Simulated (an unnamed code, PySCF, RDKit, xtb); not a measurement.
# GeSiH5ClO2: a search for the lowest isomer, part 2 of 2

Given the formula GeSiH5ClO2 and nothing else, which arrangement of the atoms is the most stable in the gas at 298.15 K, and what are its properties?

xtb, the unnamed code and PySCF; isolated molecules.

## (11) c384c at CCSD(T)/def2-SVP

input.yaml reads:

```yaml
crystal:
  periodic: [false, false, false]
  atoms:
    - {symbol: Cl, position_ang: [1.334003, 0.482425, -0.555413]}
    - {symbol: Ge, position_ang: [0.255373, -2.260957, 1.636093]}
    - {symbol: O, position_ang: [-1.412355, 1.131529, 0.348249]}
    - {symbol: O, position_ang: [0.050074, -0.503897, 2.044545]}
    - {symbol: Si, position_ang: [0.066871, 0.822773, 1.055116]}
    - {symbol: H, position_ang: [-2.133292, 1.299598, 0.981089]}
    - {symbol: H, position_ang: [0.567335, 1.976661, 1.857008]}
    - {symbol: H, position_ang: [1.769472, -2.540385, 1.478857]}
    - {symbol: H, position_ang: [-0.524463, -2.571340, 0.333405]}
    - {symbol: H, position_ang: [-0.344029, -3.005310, 2.851907]}
basis:
  gaussian:
    orbitals: def2-SVP
correlation:
  method: ccsd_t
  frozen_orbitals: {Cl: 5, O: 1, Si: 5, H: 0, Ge: 9}
```

Started as:

```bash
$ dft run input.yaml --threads 2 --pin off --max-ram 4350MiB --events-out events.jsonl --progress --plain --runs-dir runs
```

The program printed, shortened:

```text
Warning: RAYON_NUM_THREADS=2 ignored (pool sized by the plan → 2); use --threads N
Functional definition: HF
  name "HF"
[...]
1151 factors; integrals over basis functions are off by at most 1.4e-3 eV
[...]
mean field -80980.60304466 eV, -2975.9822712671 hartree, gradient 5.8e-6 eV, S^2 0.000000; 0 other end points of the search recorded, 0 dependent functions left out
21 core orbitals not correlated: weight in the atoms' cores, before any rotation towards them, 1.000 or more for the frozen orbitals, at most 0.000 for the correlated occupied ones
reference -80980.60304466 eV, -2975.9822712671 hartree; 21, 21 occupied and 79, 79 virtual orbitals, 1151 factors
second order -22.60510081 eV of doubles, -0.00000000 eV of singles
cycle   1  -22.82597152 eV  change   -2.2e-1 eV  update   1.1e-1
[...]
cycle   8  -23.57737514 eV  change    1.9e-5 eV  update   3.8e-5
perturbative correction -0.55754905 eV, -0.0204895498 hartree
Total energy: -81004.73796885 eV, -2976.8692133719 hartree
```

Wall time 28 s (2 threads of AMD EPYC 7R43 (Zen 3), shared host); peak memory 0.63 GiB.

## (12) The ranking

Energies in kcal/mol from c384b; G adds the thermal terms to the CCSD(T)/def2-SVP + MP2/def2-TZVPP - MP2/def2-SVP energy. The columns left of the relaxed level are at the tight-binding geometries.

| label | SMILES | spin | GFN2-xTB | HF/STO-3G | r2SCAN-D4/def2-SVP | PBE-D3(BJ)/def2-SVP | HF/def2-SVP | MP2/def2-SVP | CCSD(T)/def2-SVP + MP2/def2-TZVPP - MP2/def2-SVP | G | share at equilibrium | T1 |
| --- | --- | --- | --- | --- | --- | --- | --- | --- | --- | --- | --- | --- |
| c384b | O[Si@H](Cl)[O][GeH3] | singlet | 0.0 | 0.0 | 0.0 | 0.0 | 0.0 | 0.0 | 0.0 | 0.0 | 75.2 % | 0.011 |
| c384c | O[Si@H](Cl)[O][GeH3] | singlet | 0.0 | 0.5 | 0.0 | 1.2 | 1.3 | 1.0 | 0.9 | 0.7 | 24.8 % | 0.011 |
| c719c | O[SiH2][O][GeH2][Cl] | singlet | -9.9 | 3.4 | 8.4 | 7.7 | 7.2 | 7.8 | 8.2 | 8.5 | < 0.1 % | 0.011 |
| c719a | O[SiH2][O][GeH2][Cl] | singlet | -9.9 | 3.8 | 7.9 | 5.9 | 7.1 | 6.6 | 7.9 | 9.1 | < 0.1 % | 0.011 |

Lowest found: c384b, `O[Si@H](Cl)[O][GeH3]`, a singlet of point group C1. Bond lengths: Ge2–O4 1.812 Å, Cl1–Si5 2.099 Å, O3–Si5 1.660 Å, O4–Si5 1.654 Å, O3–H6 0.974 Å, Si5–H7 1.486 Å, Ge2–H8 1.549 Å, Ge2–H9 1.549 Å, Ge2–H10 1.546 Å. Some angles: Ge2–O4–Si5 132.5°, Cl1–Si5–O3 110.7°, Cl1–Si5–O4 107.1°, O3–Si5–O4 111.8°, O4–Ge2–H8 108.5°, O4–Ge2–H9 109.0°, O4–Ge2–H10 103.9°, Cl1–Si5–H7 108.9°, O3–Si5–H7 105.5°, O4–Si5–H7 112.8°.

```xyz
10

Cl   -0.3462    2.7008    0.6608
Ge    1.4056   -0.2352    1.6961
O    -2.3091    0.5823   -0.4726
O    -0.3513   -0.2710    1.2518
Si   -1.4388    0.9247    0.8991
H    -1.7864    0.3726   -1.2668
H    -2.4476    1.1214    1.9719
H     2.2176    0.2008    0.4509
H     1.6053    0.7436    2.8797
H     1.7183   -1.6957    2.0961
```

## (13) Density, orbitals and dipole (PBE0/def2-SVPD)

input.yaml reads:

```yaml
crystal:
  periodic: [false, false, false]
  atoms:
    - {symbol: Cl, position_ang: [-0.346156, 2.700769, 0.660833]}
    - {symbol: Ge, position_ang: [1.405551, -0.235227, 1.696107]}
    - {symbol: O, position_ang: [-2.309108, 0.582252, -0.472571]}
    - {symbol: O, position_ang: [-0.351287, -0.270986, 1.251850]}
    - {symbol: Si, position_ang: [-1.438751, 0.924746, 0.899088]}
    - {symbol: H, position_ang: [-1.786447, 0.372650, -1.266809]}
    - {symbol: H, position_ang: [-2.447568, 1.121374, 1.971894]}
    - {symbol: H, position_ang: [2.217571, 0.200803, 0.450909]}
    - {symbol: H, position_ang: [1.605312, 0.743639, 2.879743]}
    - {symbol: H, position_ang: [1.718255, -1.695717, 2.096093]}
basis:
  gaussian:
    orbitals: def2-SVPD
total_charge: 0
magnetization:
  spin_polarized: false
hamiltonian:
  xc: pbe0
output:
  forces: true
  orbitals: {seedname: orbitals}
```

Started as:

```bash
$ dft run input.yaml --threads 2 --pin off --max-ram 4350MiB --events-out events.jsonl --progress --plain --runs-dir runs
```

The program printed, shortened:

```text
Warning: RAYON_NUM_THREADS=2 ignored (pool sized by the plan → 2); use --threads N
Functional definition: PBE0
  name "PBE0"
[...]
1678 factors; integrals over basis functions are off by at most 1.3e-3 eV
[...]
mean field -81063.24736770 eV, -2979.0193941204 hartree, gradient 7.1e-5 eV, S^2 0.000000; 0 other end points of the search recorded, 0 dependent functions left out
[...]
Atom 5 at    -1.786447     0.372650    -1.266809 Å, force    -0.407380     0.119051     0.439866 eV/Å
Atom 6 at    -2.447568     1.121374     1.971894 Å, force     0.176573     0.007403    -0.142370 eV/Å
Atom 7 at     2.217571     0.200803     0.450909 Å, force    -0.159608    -0.058796     0.182133 eV/Å
Atom 8 at     1.605312     0.743639     2.879743 Å, force    -0.066331    -0.144777    -0.189258 eV/Å
Atom 9 at     1.718255    -1.695717     2.096093 Å, force    -0.061303     0.215131    -0.058944 eV/Å
Dipole moment:     0.377002    -0.227690    -0.007715 e Å
```

Wall time 9.6 s (2 threads of AMD EPYC 7R43 (Zen 3), shared host); peak memory 0.55 GiB.

## (14) Frequencies after a tight-binding relaxation (GFN2-xTB)

start.xyz reads:

```xyz
10
c384b
Cl    -0.346156     2.700769     0.660833
Ge     1.405551    -0.235227     1.696107
O     -2.309108     0.582252    -0.472571
O     -0.351287    -0.270986     1.251850
Si    -1.438751     0.924746     0.899088
H     -1.786447     0.372650    -1.266809
H     -2.447568     1.121374     1.971894
H      2.217571     0.200803     0.450909
H      1.605312     0.743639     2.879743
H      1.718255    -1.695717     2.096093
```

Started as:

```bash
$ xtb start.xyz --gfn 2 --ohess tight
```

The program printed, shortened:

```text
[...]
         ::                     SUMMARY                     ::
         :::::::::::::::::::::::::::::::::::::::::::::::::::::
         :: total energy             -19.055064943592 Eh    ::
         :: gradient norm              0.000235205625 Eh/a0 ::
         :: HOMO-LUMO gap              6.855240885614 eV    ::
         ::.................................................::
         :: SCC energy               -19.143634952005 Eh    ::
         :: -> isotropic ES            0.066744187920 Eh    ::
         :: -> anisotropic ES         -0.004160813048 Eh    ::
         :: -> anisotropic XC         -0.001770028071 Eh    ::
         :: -> dispersion             -0.007294959933 Eh    ::
         :: repulsion energy           0.088570008412 Eh    ::
         :: add. restraining           0.000000000000 Eh    ::
         :: total charge               0.000000000000 e     ::
         :::::::::::::::::::::::::::::::::::::::::::::::::::::
[...]
          | TOTAL ENERGY              -19.055064943655 Eh   |
          | TOTAL ENTHALPY            -18.995818361306 Eh   |
          | TOTAL FREE ENERGY         -19.040343618970 Eh   |
          | GRADIENT NORM               0.000234699417 Eh/α |
[...]
```

## (15) Electronic excitations (TD-PBE0/def2-SVPD)

An in-house driver calls PySCF's response routines at TD-PBE0/def2-SVPD; it has no typed input.

The program printed:

```text
coarse grid: 42864 points
cycle   1  E = -2978.8354316760  dE = -2.446e-01  |g| = 1.010e+00  |ddm| = 3.906e+00
cycle   2  E = -2978.4532199126  dE =  3.822e-01  |g| = 1.716e+00  |ddm| = 2.933e+00
cycle   3  E = -2979.0120418117  dE = -5.588e-01  |g| = 1.858e-01  |ddm| = 1.967e+00
cycle   4  E = -2979.0186676591  dE = -6.626e-03  |g| = 6.530e-02  |ddm| = 2.983e-01
cycle   5  E = -2979.0193406586  dE = -6.730e-04  |g| = 2.759e-02  |ddm| = 7.778e-02
cycle   6  E = -2979.0194824255  dE = -1.418e-04  |g| = 3.272e-03  |ddm| = 2.842e-02
cycle   7  E = -2979.0194846267  dE = -2.201e-06  |g| = 6.522e-04  |ddm| = 4.738e-03
final grid: 85992 points
cycle   8  E = -2979.0194515865  dE = -4.292e-08  |g| = 7.010e-04  |ddm| = 4.173e-03
cycle   9  E = -2979.0194515303  dE =  5.625e-08  |g| = 8.880e-04  |ddm| = 1.964e-03
cycle  10  E = -2979.0194517017  dE = -1.714e-07  |g| = 1.307e-04  |ddm| = 1.034e-03
cycle  11  E = -2979.0194517053  dE = -3.643e-09  |g| = 1.303e-05  |ddm| = 1.618e-04
cycle  12  E = -2979.0194517054  dE = -5.502e-11  |g| = 3.526e-06  |ddm| = 2.084e-05
converged SCF energy = -2979.0194517054

Static polarisability (au): isotropic 75.837, principal 68.719 76.274 82.519

Singlet excitations
state   eV       nm        f      main configurations
  1   7.1608    173.1   0.00872   H->L 0.89
  2   7.4861    165.6   0.01127   H-1->L 0.62, H-3->L 0.21, H-2->L 0.11
  3   7.7578    159.8   0.00782   H-2->L 0.39, H-1->L 0.26, H-3->L 0.24
  4   7.8983    157.0   0.01225   H->L+1 0.75, H-2->L 0.12
  5   7.9749    155.5   0.04561   H-3->L 0.38, H-2->L 0.32, H->L+1 0.18
  6   8.1202    152.7   0.01593   H-1->L+1 0.76
  7   8.2315    150.6   0.01899   H->L+2 0.35, H-2->L+1 0.33, H-4->L 0.09
  8   8.3182    149.1   0.08235   H-2->L+1 0.40, H->L+2 0.35, H-1->L+1 0.09

Triplet excitations (Tamm-Dancoff, eV): 6.7474 7.0689 7.3964
```

The roots found:

| excited state | energy (eV) | strength |
| --- | --- | --- |
| 1 | 7.161 | 0.0087 |
| 2 | 7.486 | 0.0113 |
| 3 | 7.758 | 0.0078 |
| 4 | 7.898 | 0.0123 |
| 5 | 7.975 | 0.0456 |
| 6 | 8.120 | 0.0159 |
| 7 | 8.232 | 0.0190 |
| 8 | 8.318 | 0.0824 |

## (16) NMR shieldings (GIAO PBE0/pcSseg-1)

An in-house driver calls PySCF's response routines at GIAO PBE0/pcSseg-1; it has no typed input.

The program printed:

```text
coarse grid: 42864 points
cycle   1  E = -2979.1260081727  dE = -2.758e-01  |g| = 1.317e+00  |ddm| = 3.018e+00
cycle   2  E = -2978.7361500397  dE =  3.899e-01  |g| = 1.924e+00  |ddm| = 1.941e+00
cycle   3  E = -2979.3310160211  dE = -5.949e-01  |g| = 2.998e-01  |ddm| = 1.433e+00
cycle   4  E = -2979.3464200826  dE = -1.540e-02  |g| = 8.905e-02  |ddm| = 2.499e-01
cycle   5  E = -2979.3474041166  dE = -9.840e-04  |g| = 3.250e-02  |ddm| = 6.897e-02
cycle   6  E = -2979.3475838871  dE = -1.798e-04  |g| = 5.693e-03  |ddm| = 2.260e-02
cycle   7  E = -2979.3475885659  dE = -4.679e-06  |g| = 9.528e-04  |ddm| = 4.095e-03
final grid: 85992 points
cycle   8  E = -2979.3475779665  dE = -7.841e-08  |g| = 9.124e-04  |ddm| = 1.747e-03
cycle   9  E = -2979.3475779405  dE =  2.591e-08  |g| = 1.048e-03  |ddm| = 1.374e-03
cycle  10  E = -2979.3475780920  dE = -1.515e-07  |g| = 1.435e-04  |ddm| = 6.870e-04
cycle  11  E = -2979.3475780959  dE = -3.881e-09  |g| = 2.695e-05  |ddm| = 1.152e-04
cycle  12  E = -2979.3475780960  dE = -1.096e-10  |g| = 4.081e-06  |ddm| = 1.713e-05
converged SCF energy = -2979.3475780960

GIAO shielding tensors (ppm)
atom      isotropic    diamagn.    paramagn.     s11        s22        s33       span
  0 Cl     849.607    1149.857    -300.250    742.359    777.850   1028.614    286.254
  1 Ge    1412.563    2755.574   -1343.011   1315.570   1319.152   1602.968    287.398
  2 O      247.735     390.090    -142.355    206.893    248.458    287.854     80.960
  3 O      270.286     403.591    -133.306    214.915    263.358    332.584    117.669
  4 Si     381.359     878.400    -497.041    361.222    377.790    405.064     43.842
  5 H       28.632      32.833      -4.200     21.595     24.336     39.966     18.371
  6 H       26.167      26.577      -0.411     22.698     23.073     32.729     10.031
  7 H       25.849      28.842      -2.993     19.380     22.742     35.424     16.044
  8 H       25.853      27.095      -1.243     19.420     22.765     35.372     15.952
  9 H       26.003      27.322      -1.319     19.588     21.625     36.795     17.207
```

Isotropic shieldings, averaged over atoms that the bond graph makes equivalent (absolute, not shifts):

| atoms | shielding (ppm) |
| --- | --- |
| Cl1 | 849.6 |
| Ge2 | 1412.6 |
| O3 | 247.7 |
| O4 | 270.3 |
| Si5 | 381.4 |
| H6 | 28.63 |
| H7 | 26.17 |
| H8, H9, H10 | 25.90 |

## (17) The cation at the same geometry (PBE0/def2-SVPD)

input.yaml: that of step 13 with these lines changed.

```diff
@@ -14,11 +14,5 @@
 basis:
-  gaussian:
-    orbitals: def2-SVPD
-total_charge: 0
-magnetization:
-  spin_polarized: false
-hamiltonian:
-  xc: pbe0
-output:
-  forces: true
-  orbitals: {seedname: orbitals}
+  gaussian: {orbitals: def2-SVPD}
+total_charge: 1
+magnetization: {spin_polarized: true, initial_magnetization: 1}
+hamiltonian: {xc: {name: PBE0}}
```

Started as:

```bash
$ dft run input.yaml --threads 2 --pin off --max-ram 4350MiB --events-out events.jsonl --progress --plain --runs-dir runs
```

The program printed, shortened:

```text
Warning: RAYON_NUM_THREADS=2 ignored (pool sized by the plan → 2); use --threads N
Functional definition: PBE0
  name "PBE0"
[...]
1678 factors; integrals over basis functions are off by at most 1.3e-3 eV
[...]
mean field -81052.42104184 eV, -2978.6215339835 hartree, gradient 1.5e-5 eV, S^2 0.758485; 8 other end points of the search recorded, 0 dependent functions left out
reference -81052.42108467 eV, -2978.6215355572 hartree; 42, 41 occupied and 133, 134 virtual orbitals, 1678 factors
Total energy: -81052.42108467 eV, -2978.6215355572 hartree
```

Wall time 56 s (2 threads of AMD EPYC 7R43 (Zen 3), shared host); peak memory 0.77 GiB.

Difference from the parent: 10.83 eV.

## (18) The anion at the same geometry (PBE0/def2-SVPD)

input.yaml reads:

```yaml
crystal:
  periodic: [false, false, false]
  atoms:
    - symbol: Cl
      position_ang: [-0.346156, 2.700769, 0.660833]
    - symbol: Ge
      position_ang: [1.405551, -0.235227, 1.696107]
    - symbol: O
      position_ang: [-2.309108, 0.582252, -0.472571]
    - symbol: O
      position_ang: [-0.351287, -0.270986, 1.251850]
    - symbol: Si
      position_ang: [-1.438751, 0.924746, 0.899088]
    - symbol: H
      position_ang: [-1.786447, 0.372650, -1.266809]
    - symbol: H
      position_ang: [-2.447568, 1.121374, 1.971894]
    - symbol: H
      position_ang: [2.217571, 0.200803, 0.450909]
    - symbol: H
      position_ang: [1.605312, 0.743639, 2.879743]
    - symbol: H
      position_ang: [1.718255, -1.695717, 2.096093]
basis:
  gaussian:
    orbitals: def2-SVPD
total_charge: -1
magnetization:
  spin_polarized: true
  initial_magnetization: 1
hamiltonian:
  xc: {name: PBE0}
scf:
  lower_state_search: off
```

Started as:

```bash
$ dft run input.yaml --threads 2 --pin off --max-ram 4350MiB --events-out events.jsonl --progress --plain --runs-dir runs
```

The program printed, shortened:

```text
Warning: RAYON_NUM_THREADS=2 ignored (pool sized by the plan → 2); use --threads N
Functional definition: PBE0
  name "PBE0"
[...]
1678 factors; integrals over basis functions are off by at most 1.3e-3 eV
[...]
mean field -81062.32944444 eV, -2978.9856610630 hartree, gradient 2.1e-6 eV, S^2 0.751051; 0 other end points of the search recorded, 0 dependent functions left out
reference -81062.32949100 eV, -2978.9856627737 hartree; 43, 42 occupied and 132, 133 virtual orbitals, 1678 factors
Total energy: -81062.32949100 eV, -2978.9856627737 hartree
Checks for a lower state left out: stability, starts, cluster_reference, orbital_swaps, neighbouring_geometries, increment
```

It took 15 s on 2 threads of AMD EPYC 7R43 (Zen 3), shared host; peak memory 0.59 GiB.

Parent less the species with the added electron: -0.92 eV. The extra electron isn't bound at this geometry, so the number measures the basis, not the molecule.

## (19) The triplet at the same geometry (PBE0/def2-SVPD)

input.yaml reads:

```yaml
crystal:
  periodic: [false, false, false]
  atoms:
    - {symbol: Cl, position_ang: [-0.346156, 2.700769, 0.660833]}
    - {symbol: Ge, position_ang: [1.405551, -0.235227, 1.696107]}
    - {symbol: O, position_ang: [-2.309108, 0.582252, -0.472571]}
    - {symbol: O, position_ang: [-0.351287, -0.270986, 1.251850]}
    - {symbol: Si, position_ang: [-1.438751, 0.924746, 0.899088]}
    - {symbol: H, position_ang: [-1.786447, 0.372650, -1.266809]}
    - {symbol: H, position_ang: [-2.447568, 1.121374, 1.971894]}
    - {symbol: H, position_ang: [2.217571, 0.200803, 0.450909]}
    - {symbol: H, position_ang: [1.605312, 0.743639, 2.879743]}
    - {symbol: H, position_ang: [1.718255, -1.695717, 2.096093]}
basis:
  gaussian: {orbitals: def2-SVPD}
hamiltonian: {xc: {name: PBE0}}
magnetization: {spin_polarized: true, initial_magnetization: 2}
```

Started as:

```bash
$ dft run input.yaml --threads 2 --pin off --max-ram 4350MiB --events-out events.jsonl --progress --plain --runs-dir runs
```

The program printed, shortened:

```text
Warning: RAYON_NUM_THREADS=2 ignored (pool sized by the plan → 2); use --threads N
Functional definition: PBE0
  name "PBE0"
[...]
1678 factors; integrals over basis functions are off by at most 1.3e-3 eV
[...]
mean field -81056.46531536 eV, -2978.7701582940 hartree, gradient 1.6e-5 eV, S^2 2.009109; 6 other end points of the search recorded, 0 dependent functions left out
reference -81056.46536866 eV, -2978.7701602527 hartree; 43, 41 occupied and 132, 134 virtual orbitals, 1678 factors
Total energy: -81056.46536866 eV, -2978.7701602527 hartree
```

Run time: 40 s. Hardware: 2 threads of AMD EPYC 7R43 (Zen 3), shared host; peak memory 0.79 GiB.

It lies 6.78 eV above the singlet.

## (20) Outcome

What follows sums up all 2 parts.

| quantity | value |
| --- | --- |
| lowest structure found | O[Si@H](Cl)[O][GeH3], singlet, C1 |
| next finalist | O[Si@H](Cl)[O][GeH3], singlet, 0.7 kcal/mol higher in G |
| share at equilibrium, among the finalists | 75.2 % |
| funnel | 84 starts, 77 minima at GFN2-xTB, 19 screening runs, 6 relaxed, 4 ranked |
| harmonic wavenumbers, lowest and highest (PBE-D3(BJ)/def2-SVP) | 33 and 3762 cm⁻¹ |
| rotational constants, same geometry | 0.1048, 0.03486, 0.02783 cm⁻¹ |
| dipole moment (PBE0/def2-SVPD) | 2.12 D |
| HOMO energy (PBE0/def2-SVPD) | -8.97 eV |
| LUMO energy (PBE0/def2-SVPD) | -0.39 eV |
| HOMO–LUMO gap (PBE0/def2-SVPD) | 8.57 eV |
| lowest excitation (TD-PBE0/def2-SVPD) | 7.16 eV (f = 0.009) |
| strongest of the states computed, same level | 8.32 eV (f = 0.082) |
| lowest triplet excitation, same level, Tamm-Dancoff | 6.75 eV |
| vertical ionisation energy | 10.83 eV |
| vertical electron affinity | -0.92 eV (unbound: the value depends on the basis) |
| vertical triplet less singlet | +6.78 eV |

The lowest structure found is `O[Si@H](Cl)[O][GeH3]`. The next finalist is drawn with the same bonds. At 0.7 kcal/mol the two aren't resolved. HF/STO-3G, r2SCAN-D4/def2-SVP, PBE-D3(BJ)/def2-SVP, HF/def2-SVP and MP2/def2-SVP already put its bonding pattern lowest among the structures in one piece; GFN2-xTB favours the singlet [Cl][GeH].[OH][SiH2][OH] ‡ (c877a, not a finalist). 11 minima inside the window were never screened. Lowest found is not proven lowest: the search is finite, and each finalist counts with one conformer. Patterns outside the rules of the enumeration were met only by chance. The lowest isomer need not be the one that is made and kept in a bottle, which depends on barriers.

‡ marks the bonded skeleton alone, with all bonds drawn single: no Lewis structure was assigned that passes a check against the bond lengths.
